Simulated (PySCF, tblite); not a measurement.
# C3H2ClN: metal-cation adducts

Aim: compute the metal-cation adducts of C3H2ClN (`C=C(Cl)C#N`).

Computed with tblite 0.8.0 and PySCF 2.14.0 and routines of our own; the level stands in each step. Atoms count from 0.

### Step 1. The system as given

7 atoms, charge 0, multiplicity 1; geometry from: start built from the parent or by distance geometry.

### Step 2. Optimising the geometry with GFN2-xTB

What the job is given:

```
{"job": {"kind": "relax", "xc": "GFN2-xTB", "basis": "xTB"}, "charge": 0, "multiplicity": 1}
C     -0.843700    -0.443800     0.377000
C      0.058500     0.456000    -0.002300
Cl    -0.105100     2.163400     0.342900
C      1.233300    -0.047500    -0.661500
N      2.183600    -0.490100    -1.161500
H     -1.789600    -0.135100     0.882100
H     -0.730400    -1.493100     0.169200
```

The run is started by

```console
$ OMP_NUM_THREADS=1 python redox_run.py task.json out
```

The driver reads the jobs from task.json and runs them one after another.

The log of the run:

```text
step      E/eV     max force
  0    -403.65500    2.097
  1    -403.63206    5.279
  2    -403.71306    0.901
  3    -403.72442    0.602
  4    -403.73209    0.290
  5    -403.73723    0.201
  6    -403.73919    0.170
  7    -403.74214    0.165
  8    -403.74436    0.195
  9    -403.74649    0.169
 10    -403.74845    0.164
 11    -403.75065    0.198
 12    -403.75251    0.183
 13    -403.75361    0.099
 14    -403.75416    0.069
 15    -403.75464    0.066
 16    -403.75520    0.081
 17    -403.75569    0.086
 18    -403.75607    0.082
 19    -403.75643    0.059
 20    -403.75680    0.057
 21    -403.75704    0.047
 22    -403.75712    0.020
 23    -403.75713    0.011
 24    -403.75714    0.012
 25    -403.75716    0.016
 26    -403.75718    0.017
 27    -403.75719    0.011
 28    -403.75719    0.004
```

Relaxation path: (the energy doesn't fall at every step)

```csv
step,energy from step 0 (eV),largest force (eV/Å)
0,0.0000,2.0966
1,0.0229,5.2795
2,-0.0581,0.9006
3,-0.0694,0.6019
4,-0.0771,0.2902
5,-0.0822,0.2010
6,-0.0842,0.1695
7,-0.0871,0.1647
8,-0.0894,0.1946
9,-0.0915,0.1688
10,-0.0935,0.1637
11,-0.0957,0.1985
12,-0.0975,0.1827
13,-0.0986,0.0994
14,-0.0992,0.0686
15,-0.0996,0.0658
16,-0.1002,0.0814
17,-0.1007,0.0861
18,-0.1011,0.0821
19,-0.1014,0.0595
20,-0.1018,0.0572
21,-0.1020,0.0471
22,-0.1021,0.0200
23,-0.1021,0.0108
24,-0.1021,0.0118
25,-0.1022,0.0164
26,-0.1022,0.0175
27,-0.1022,0.0114
28,-0.1022,0.0037
```

Close pairs (by a distance rule), those that changed most:

```csv
bond,before (Å),after (Å),change (Å)
C0–H5,1.116,1.075,-0.041
C1–C3,1.438,1.415,-0.023
C3–N4,1.161,1.145,-0.016
C1–Cl2,1.750,1.737,-0.012
C0–C1,1.329,1.329,-0.001
C0–H6,1.076,1.076,+0.001
```

The next job starts from the end point, and lists it.

### Step 3. Infrared spectrum with GFN2-xTB

What the job is given:

```
{"job": {"kind": "ir", "xc": "GFN2-xTB", "basis": "xTB"}, "charge": 0, "multiplicity": 1}
C     -0.896927    -0.457747     0.388252
C      0.061239     0.382388     0.012071
Cl    -0.021943     2.096946     0.279064
C      1.244981    -0.031914    -0.643755
N      2.206880    -0.354284    -1.174844
H     -1.786427    -0.112140     0.883811
H     -0.801137    -1.513440     0.201246
```

The log of the run:

```text
mode    cm-1     km/mol
  1     150.2      5.64
  2     255.8      3.35
  3     320.1      1.13
  4     516.9      2.88
  5     557.9      4.31
  6     640.4      2.26
  7     691.7      0.07
  8     886.7     33.91
  9     891.5      2.57
 10    1126.8     32.89
 11    1360.4      9.01
 12    1638.8     27.46
 13    2377.1     90.73
 14    3113.2      1.97
 15    3152.8      6.10
ZPE 105.752  H(298)-E 121.747  G(298)-E 30.076 kJ/mol  S 307.47 J/(mol K)
```

The strongest bands and the atoms that carry them (share of the mass-weighted mode):

```csv
cm⁻¹,km/mol,atoms
150,5.6,"N4 45 %, Cl2 26 %, C0 13 %"
558,4.3,"C1 52 %, C3 27 %, H6 11 %"
887,33.9,"H5 44 %, H6 32 %, C0 23 %"
1127,32.9,"C1 54 %, H6 19 %, C0 11 %"
1360,9.0,"H5 47 %, H6 42 %"
1639,27.5,"C1 51 %, C0 43 %"
2377,90.7,"C3 60 %, N4 39 %"
3153,6.1,"H5 62 %, H6 28 %"
```

### Step 4. Single point (C₃H₂ClN): PBE0-D3(BJ)/def2-TZVP

Geometry: GFN2-xTB.

The job, as its differences from that of step 3:

```diff
@@ -1,2 +1,2 @@
-{"job": {"kind": "ir", "xc": "GFN2-xTB", "basis": "xTB"}, "charge": 0, "multiplicity": 1}
+{"job": {"kind": "sp", "xc": "PBE0", "basis": "def2-TZVP", "d3": "d3bj", "grid": 2}, "charge": 0, "multiplicity": 1}
 C     -0.896927    -0.457747     0.388252
```

The log of the run:

```text
coarse grid: 7184 points
cycle   1  E = -630.1059706732  dE =  7.160e-01  |g| = 4.665e-01  |ddm| = 2.405e+00
cycle   2  E = -629.9200447843  dE =  1.859e-01  |g| = 1.038e+00  |ddm| = 1.301e+00
cycle   3  E = -630.1557288251  dE = -2.357e-01  |g| = 8.610e-02  |ddm| = 8.829e-01
cycle   4  E = -630.1567458788  dE = -1.017e-03  |g| = 5.321e-02  |ddm| = 8.822e-02
cycle   5  E = -630.1573356170  dE = -5.897e-04  |g| = 1.780e-02  |ddm| = 5.405e-02
cycle   6  E = -630.1574219859  dE = -8.637e-05  |g| = 1.429e-03  |ddm| = 1.780e-02
cycle   7  E = -630.1574222126  dE = -2.267e-07  |g| = 6.720e-04  |ddm| = 2.164e-03
final grid: 67112 points
cycle   8  E = -630.1500805191  dE = -2.806e-05  |g| = 4.350e-03  |ddm| = 5.613e-02
cycle   9  E = -630.1500814652  dE = -9.461e-07  |g| = 3.414e-03  |ddm| = 8.212e-03
cycle  10  E = -630.1500840800  dE = -2.615e-06  |g| = 8.795e-04  |ddm| = 3.772e-03
cycle  11  E = -630.1500842521  dE = -1.721e-07  |g| = 1.957e-04  |ddm| = 8.244e-04
cycle  12  E = -630.1500842553  dE = -3.230e-09  |g| = 1.508e-04  |ddm| = 2.079e-04
cycle  13  E = -630.1500842601  dE = -4.814e-09  |g| = 2.558e-05  |ddm| = 1.053e-04
converged SCF energy = -630.1500842601
```

Wall time 13 s (1 thread of Arm Neoverse N1, shared host); peak memory 0.58 GiB.

The fields below are evaluated on a grid from the run's orbitals.

Frontier orbitals at PBE0/def2-TZVP, with the share of their density that lies nearest to each atom:

```csv
orbital,energy (eV),lies on
HOMO,-8.32,C0 30 %; Cl2 28 %; C1 19 %
LUMO,-2.02,"C0, C1 about 26 % each; N4 16 %; C3 10 %"
```

ELF in a plane through or near 7 of the atoms.

Values, 10 rows by 14 columns:
```
0.00 0.00 0.00 0.00 0.00 0.00 0.00 0.00 0.00 0.00 0.00 0.00 0.00 0.00
0.00 0.00 0.00 0.00 0.00 0.10 0.17 0.17 0.13 0.01 0.00 0.00 0.00 0.00
0.00 0.00 0.00 0.00 0.10 0.78 0.82 0.74 0.82 0.38 0.00 0.00 0.00 0.00
0.00 0.00 0.00 0.00 0.01 0.66 0.40 0.24 0.79 0.14 0.00 0.00 0.00 0.00
0.00 0.00 0.14 0.33 0.58 0.47 0.50 0.33 0.23 0.74 0.97 0.44 0.00 0.00
0.00 0.17 0.85 0.79 0.71 0.47 0.74 0.78 0.70 0.93 0.98 0.65 0.00 0.00
0.00 0.15 0.89 0.94 0.74 0.69 0.08 0.58 0.99 0.72 0.10 0.01 0.00 0.00
0.00 0.00 0.12 0.36 0.21 0.07 0.00 0.67 0.98 0.85 0.02 0.00 0.00 0.00
0.00 0.00 0.00 0.00 0.00 0.00 0.00 0.00 0.00 0.00 0.00 0.00 0.00 0.00
0.00 0.00 0.00 0.00 0.00 0.00 0.00 0.00 0.00 0.00 0.00 0.00 0.00 0.00
```
The map spans 10.1 Å across and 9.4 Å up, centred on the molecule. Atoms in the plane (x, y in Å): C0 (1.0, -0.4), C1 (-0.1, 0.4), Cl2 (-0.1, 2.1), C3 (-1.4, -0.2), N4 (-2.4, -0.6), H5 (2.0, 0.1), H6 (1.0, -1.4).

On the surface of density 0.002 e/bohr³ the electrostatic potential runs from -1.52 V near N4 to 1.64 V near H5.

### Step 5. Relaxing the molecule with GFN2-xTB

This step treats C3H2AgClN+, `C=C(Cl)C#N.[Ag+]`.

What the job is given:

```
{"job": {"kind": "relax", "xc": "GFN2-xTB", "basis": "xTB"}, "charge": 1, "multiplicity": 1}
C     -0.880700    -0.463900     0.383000
C      0.050500     0.391000    -0.010900
Cl    -0.004500     2.089300     0.282300
C      1.242500    -0.017300    -0.664400
N      2.203700    -0.358100    -1.163500
H     -1.797400    -0.113900     0.875000
H     -0.800700    -1.507600     0.190200
Ag     1.203800     0.315700     2.005700
```

The log of the run:

```text
step      E/eV     max force
  0    -497.30536    1.728
  1    -497.31930    2.926
  2    -497.34706    1.186
  3    -497.36469    0.521
  4    -497.37094    0.214
  5    -497.37601    0.209
  6    -497.38004    0.266
  7    -497.38843    0.346
  8    -497.39918    0.366
  9    -497.41292    0.483
 10    -497.42860    0.527
 11    -497.44855    0.493
 12    -497.47612    0.596
 13    -497.50492    0.554
 14    -497.52468    0.476
 15    -497.53609    0.392
 16    -497.54952    0.324
 17    -497.56890    0.455
 18    -497.60177    0.616
 19    -497.62667    0.685
 20    -497.65064    0.593
 21    -497.67082    0.353
 22    -497.68511    0.257
 23    -497.69123    0.247
 24    -497.69959    0.306
 25    -497.70546    0.398
 26    -497.71051    0.206
 27    -497.71399    0.193
 28    -497.71757    0.260
 29    -497.72197    0.290
 30    -497.72631    0.226
 31    -497.72951    0.207
 32    -497.73236    0.155
 33    -497.73496    0.132
 34    -497.73670    0.105
 35    -497.73749    0.067
 36    -497.73783    0.050
 37    -497.73803    0.046
 38    -497.73828    0.057
 39    -497.73861    0.070
 40    -497.73900    0.056
 41    -497.73937    0.060
 42    -497.73974    0.083
 43    -497.74025    0.096
 44    -497.74113    0.140
 45    -497.74254    0.165
 46    -497.74422    0.136
 47    -497.74561    0.118
 48    -497.74675    0.117
 49    -497.74816    0.156
 50    -497.75035    0.210
 51    -497.75309    0.201
 52    -497.75590    0.169
 53    -497.75914    0.178
 54    -497.76477    0.338
 55    -497.77416    0.499
 56    -497.78627    0.866
 57    -497.79992    1.365
 58    -497.81537    2.018
 59    -497.82753    2.633
 60    -497.84577    3.536
 61    -497.88771    2.850
 62    -497.91226    3.044
 63    -497.99382    2.686
 64    -498.01443    2.301
 65    -498.06535    2.241
 66    -498.11192    1.669
 67    -498.15016    1.052
 68    -498.18895    1.759
 69    -498.20717    0.436
 70    -498.22573    0.407
 71    -498.23981    0.281
 72    -498.24724    0.191
 73    -498.25031    0.165
 74    -498.25126    0.142
 75    -498.25201    0.069
 76    -498.25237    0.138
 77    -498.25263    0.053
 78    -498.25285    0.040
 79    -498.25301    0.055
 80    -498.25317    0.070
 81    -498.25334    0.055
 82    -498.25343    0.026
 83    -498.25345    0.005
```

Step by step: (not every step is listed)

```csv
step,energy from step 0 (eV),largest force (eV/Å)
0,0.0000,1.7282
1,-0.0139,2.9264
2,-0.0417,1.1859
3,-0.0593,0.5212
4,-0.0656,0.2136
5,-0.0707,0.2086
6,-0.0747,0.2661
7,-0.0831,0.3460
8,-0.0938,0.3659
15,-0.2307,0.3917
22,-0.3798,0.2571
29,-0.4166,0.2904
36,-0.4325,0.0495
43,-0.4349,0.0959
50,-0.4450,0.2099
57,-0.4946,1.3650
64,-0.7091,2.3005
71,-0.9344,0.2807
78,-0.9475,0.0403
79,-0.9477,0.0549
80,-0.9478,0.0695
81,-0.9480,0.0554
82,-0.9481,0.0255
83,-0.9481,0.0051
```

Close pairs (by a distance rule), those that changed most:

```csv
bond,before (Å),after (Å),change (Å)
N4–Ag7,3.391,2.221,-1.170
C1–Ag7,2.324,3.395,+1.071
Cl2–Ag7,2.752,2.820,+0.068
C1–Cl2,1.724,1.773,+0.049
C3–N4,1.135,1.157,+0.021
C0–H5,1.098,1.078,-0.020
C3–Ag7,2.691,2.674,-0.017
C0–H6,1.064,1.079,+0.015
```

The next job starts from the end point, and lists it.

### Step 6. Infrared spectrum with GFN2-xTB

What the job is given:

```
{"job": {"kind": "ir", "xc": "GFN2-xTB", "basis": "xTB"}, "charge": 1, "multiplicity": 1}
C     -1.255560    -0.656503    -0.063875
C     -0.156305    -0.000750     0.276247
Cl    -0.088803     1.271960     1.508887
C      1.166106    -0.104980    -0.190654
N      2.301723     0.047911    -0.349579
H     -2.205911    -0.451942     0.401853
H     -1.225634    -1.421493    -0.824797
Ag     2.681500     1.651068     1.139273
```

The log of the run:

```text
mode    cm-1     km/mol
  1      60.7      9.32
  2      73.3      1.54
  3     123.3      0.60
  4     244.2      3.60
  5     256.4      8.93
  6     320.2      0.69
  7     502.6      1.85
  8     535.8      8.90
  9     589.6     13.85
 10     686.3      0.30
 11     874.8      3.02
 12     927.9     44.18
 13    1065.8     20.14
 14    1327.4     47.38
 15    1645.5     18.17
 16    2268.3    178.01
 17    3085.9     64.13
 18    3127.2     19.58
ZPE 105.961  H(298)-E 127.725  G(298)-E 18.561 kJ/mol  S 366.14 J/(mol K)
```

Which atoms move in the most intense modes:

```csv
cm⁻¹,km/mol,atoms
590,13.8,"C1 35 %, Cl2 20 %, C0 20 %"
928,44.2,"H5 43 %, H6 33 %, C0 23 %"
1066,20.1,"C1 46 %, H6 22 %, C0 14 %"
1327,47.4,"H5 48 %, H6 42 %"
1646,18.2,"C1 55 %, C0 40 %"
2268,178.0,"C3 60 %, N4 39 %"
3086,64.1,"H6 71 %, H5 23 %"
3127,19.6,"H5 69 %, H6 21 %"
```

### Step 7. Single point (C₃H₂AgClN+): PBE0-D3(BJ)/def2-TZVP

Geometry: GFN2-xTB.

The job, as its differences from that of step 6:

```diff
@@ -1,2 +1,2 @@
-{"job": {"kind": "ir", "xc": "GFN2-xTB", "basis": "xTB"}, "charge": 1, "multiplicity": 1}
+{"job": {"kind": "sp", "xc": "PBE0", "basis": "def2-TZVP", "d3": "d3bj", "grid": 2}, "charge": 1, "multiplicity": 1}
 C     -1.255560    -0.656503    -0.063875
```

The log of the run:

```text
coarse grid: 40128 points
cycle   1  E = -773.5951223944  dE = -6.497e+00  |g| = 3.730e+00  |ddm| = 8.423e+00
cycle   2  E = -723.9857093087  dE =  4.961e+01  |g| = 1.040e+01  |ddm| = 4.116e+01
cycle   3  E = -776.6858639313  dE = -5.270e+01  |g| = 8.661e-01  |ddm| = 4.121e+01
cycle   4  E = -776.4296741108  dE =  2.562e-01  |g| = 1.339e+00  |ddm| = 1.673e+00
cycle   5  E = -776.8700905543  dE = -4.404e-01  |g| = 2.318e-01  |ddm| = 9.979e-01
cycle   6  E = -776.8795447150  dE = -9.454e-03  |g| = 1.371e-01  |ddm| = 2.630e-01
cycle   7  E = -776.8830546579  dE = -3.510e-03  |g| = 5.342e-02  |ddm| = 9.536e-02
cycle   8  E = -776.8837410841  dE = -6.864e-04  |g| = 2.505e-02  |ddm| = 5.844e-02
cycle   9  E = -776.8838767560  dE = -1.357e-04  |g| = 7.105e-03  |ddm| = 2.103e-02
cycle  10  E = -776.8838869209  dE = -1.016e-05  |g| = 9.836e-04  |ddm| = 6.373e-03
cycle  11  E = -776.8838871397  dE = -2.188e-07  |g| = 3.514e-04  |ddm| = 1.335e-03
final grid: 81552 points
cycle  12  E = -776.8838881691  dE = -7.264e-08  |g| = 4.152e-04  |ddm| = 4.518e-03
cycle  13  E = -776.8838881400  dE =  2.910e-08  |g| = 5.432e-04  |ddm| = 8.580e-04
cycle  14  E = -776.8838882106  dE = -7.062e-08  |g| = 1.173e-04  |ddm| = 4.842e-04
cycle  15  E = -776.8838882135  dE = -2.904e-09  |g| = 1.780e-05  |ddm| = 7.086e-05
converged SCF energy = -776.8838882135
```

Wall time 28 s (1 thread of Arm Neoverse N1, shared host); peak memory 0.71 GiB.

### Step 8. Relaxing the molecule with GFN2-xTB

This step treats C3H2AgClN+, `C=C(Cl)C#N.[Ag+]`.

What the job is given:

```
{"job": {"kind": "relax", "xc": "GFN2-xTB", "basis": "xTB"}, "charge": 1, "multiplicity": 1}
C     -0.880700    -0.463900     0.383000
C      0.050500     0.391000    -0.010900
Cl    -0.004500     2.089300     0.282300
C      1.242500    -0.017300    -0.664400
N      2.203700    -0.358100    -1.163500
H     -1.797400    -0.113900     0.875000
H     -0.800700    -1.507600     0.190200
Ag    -0.213200    -0.942400     2.524900
```

The log of the run:

```text
step      E/eV     max force
  0    -497.14615    2.359
  1    -497.20590    2.600
  2    -497.23437    2.536
  3    -497.29498    0.723
  4    -497.32065    0.518
  5    -497.35639    0.607
  6    -497.37007    0.456
  7    -497.38915    0.313
  8    -497.39427    0.236
  9    -497.39861    0.163
 10    -497.40151    0.197
 11    -497.40372    0.134
 12    -497.40458    0.073
 13    -497.40493    0.065
 14    -497.40521    0.062
 15    -497.40564    0.076
 16    -497.40620    0.087
 17    -497.40671    0.084
 18    -497.40704    0.069
 19    -497.40726    0.052
 20    -497.40747    0.048
 21    -497.40764    0.042
 22    -497.40777    0.037
 23    -497.40791    0.045
 24    -497.40815    0.061
 25    -497.40849    0.072
 26    -497.40884    0.061
 27    -497.40907    0.048
 28    -497.40923    0.043
 29    -497.40944    0.050
 30    -497.40979    0.077
 31    -497.41021    0.076
 32    -497.41050    0.042
 33    -497.41065    0.038
 34    -497.41075    0.042
 35    -497.41089    0.043
 36    -497.41101    0.030
 37    -497.41106    0.017
 38    -497.41108    0.013
 39    -497.41108    0.011
 40    -497.41110    0.016
 41    -497.41113    0.019
 42    -497.41116    0.017
 43    -497.41119    0.014
 44    -497.41120    0.009
```

Along the way: (not every step is listed)

```csv
step,energy from step 0 (eV),largest force (eV/Å)
0,0.0000,2.3593
1,-0.0598,2.5996
2,-0.0882,2.5359
3,-0.1488,0.7233
4,-0.1745,0.5179
5,-0.2102,0.6066
6,-0.2239,0.4563
7,-0.2430,0.3128
8,-0.2481,0.2357
11,-0.2576,0.1342
14,-0.2591,0.0618
17,-0.2606,0.0842
20,-0.2613,0.0479
23,-0.2618,0.0446
26,-0.2627,0.0605
29,-0.2633,0.0495
32,-0.2644,0.0422
35,-0.2647,0.0433
38,-0.2649,0.0131
39,-0.2649,0.0110
40,-0.2649,0.0158
41,-0.2650,0.0190
42,-0.2650,0.0168
43,-0.2650,0.0136
44,-0.2651,0.0087
```

Distances of close pairs at the start and the end, largest changes first:

```csv
bond,before (Å),after (Å),change (Å)
C0–C1,1.324,1.381,+0.057
C0–H6,1.064,1.093,+0.028
C0–Ag7,2.294,2.272,-0.022
C1–Cl2,1.724,1.707,-0.017
C1–C3,1.419,1.428,+0.009
C3–N4,1.135,1.143,+0.008
C0–H5,1.098,1.092,-0.006
```

The next job starts from the end point, and lists it.

### Step 9. Harmonic vibrations with GFN2-xTB

What the job is given:

```
{"job": {"kind": "ir", "xc": "GFN2-xTB", "basis": "xTB"}, "charge": 1, "multiplicity": 1}
C     -0.907573    -0.504829     0.477027
C      0.087228     0.381360     0.112053
Cl    -0.039868     2.072843     0.301581
C      1.256244    -0.052970    -0.583874
N      2.183871    -0.377636    -1.167969
H     -1.891601    -0.093433     0.711947
H     -0.879144    -1.501770     0.030258
Ag    -0.009042    -0.846372     2.535574
```

The log of the run:

```text
mode    cm-1     km/mol
  1      31.0      0.16
  2      43.4      1.71
  3     156.3      4.88
  4     223.1      1.31
  5     294.3      2.70
  6     330.4      2.84
  7     516.9      7.54
  8     578.3      4.45
  9     636.1     10.36
 10     708.2     16.39
 11     866.4    161.39
 12     888.0     14.69
 13    1113.1     56.96
 14    1289.1     10.76
 15    1449.5    124.17
 16    2359.2      6.23
 17    2914.1     50.05
 18    2962.4      3.55
ZPE 103.835  H(298)-E 125.531  G(298)-E 15.273 kJ/mol  S 369.81 J/(mol K)
```

The strongest bands and the atoms that carry them (share of the mass-weighted mode):

```csv
cm⁻¹,km/mol,atoms
636,10.4,"C0 23 %, C1 21 %, Cl2 19 %, C3 18 %"
708,16.4,"H6 46 %, H5 40 %"
866,161.4,"H6 43 %, H5 25 %, C0 21 %"
888,14.7,"H5 49 %, C1 16 %, C0 11 %"
1113,57.0,"C1 48 %, H6 25 %, C0 12 %"
1289,10.8,"H5 42 %, H6 33 %, C1 23 %"
1450,124.2,"C1 41 %, C0 40 %"
2914,50.0,"H6 55 %, H5 41 %"
```

### Step 10. Single point (C₃H₂AgClN+): PBE0-D3(BJ)/def2-TZVP

Geometry: GFN2-xTB.

The job, as its differences from that of step 9:

```diff
@@ -1,2 +1,2 @@
-{"job": {"kind": "ir", "xc": "GFN2-xTB", "basis": "xTB"}, "charge": 1, "multiplicity": 1}
+{"job": {"kind": "sp", "xc": "PBE0", "basis": "def2-TZVP", "d3": "d3bj", "grid": 2}, "charge": 1, "multiplicity": 1}
 C     -0.907573    -0.504829     0.477027
```

The log of the run:

```text
coarse grid: 40128 points
cycle   1  E = -773.6515140043  dE = -6.613e+00  |g| = 3.645e+00  |ddm| = 1.104e+01
cycle   2  E = -730.5079640545  dE =  4.314e+01  |g| = 8.525e+00  |ddm| = 8.218e+01
cycle   3  E = -774.7796991898  dE = -4.427e+01  |g| = 1.958e+00  |ddm| = 8.189e+01
cycle   4  E = -775.9804759257  dE = -1.201e+00  |g| = 1.760e+00  |ddm| = 6.719e+00
cycle   5  E = -776.6095217764  dE = -6.290e-01  |g| = 9.577e-01  |ddm| = 1.714e+00
cycle   6  E = -776.8108636076  dE = -2.013e-01  |g| = 4.568e-01  |ddm| = 1.321e+00
cycle   7  E = -776.8536153143  dE = -4.275e-02  |g| = 2.583e-01  |ddm| = 5.386e-01
cycle   8  E = -776.8682604016  dE = -1.465e-02  |g| = 7.518e-02  |ddm| = 2.205e-01
cycle   9  E = -776.8695921303  dE = -1.332e-03  |g| = 2.420e-02  |ddm| = 1.080e-01
cycle  10  E = -776.8697147784  dE = -1.226e-04  |g| = 9.437e-03  |ddm| = 3.163e-02
cycle  11  E = -776.8697338778  dE = -1.910e-05  |g| = 3.362e-03  |ddm| = 1.397e-02
cycle  12  E = -776.8697368122  dE = -2.934e-06  |g| = 8.721e-04  |ddm| = 4.834e-03
final grid: 81552 points
cycle  13  E = -776.8697292402  dE =  6.705e-08  |g| = 1.147e-03  |ddm| = 3.561e-03
cycle  14  E = -776.8697286575  dE =  5.827e-07  |g| = 1.945e-03  |ddm| = 3.162e-03
cycle  15  E = -776.8697295158  dE = -8.583e-07  |g| = 4.659e-04  |ddm| = 2.021e-03
cycle  16  E = -776.8697295597  dE = -4.388e-08  |g| = 6.517e-05  |ddm| = 3.045e-04
cycle  17  E = -776.8697295607  dE = -9.954e-10  |g| = 1.615e-05  |ddm| = 7.014e-05
converged SCF energy = -776.8697295607
```

Wall time 24 s (1 thread of Arm Neoverse N1, shared host); peak memory 0.71 GiB.

(Continued in part 2 of 3.)
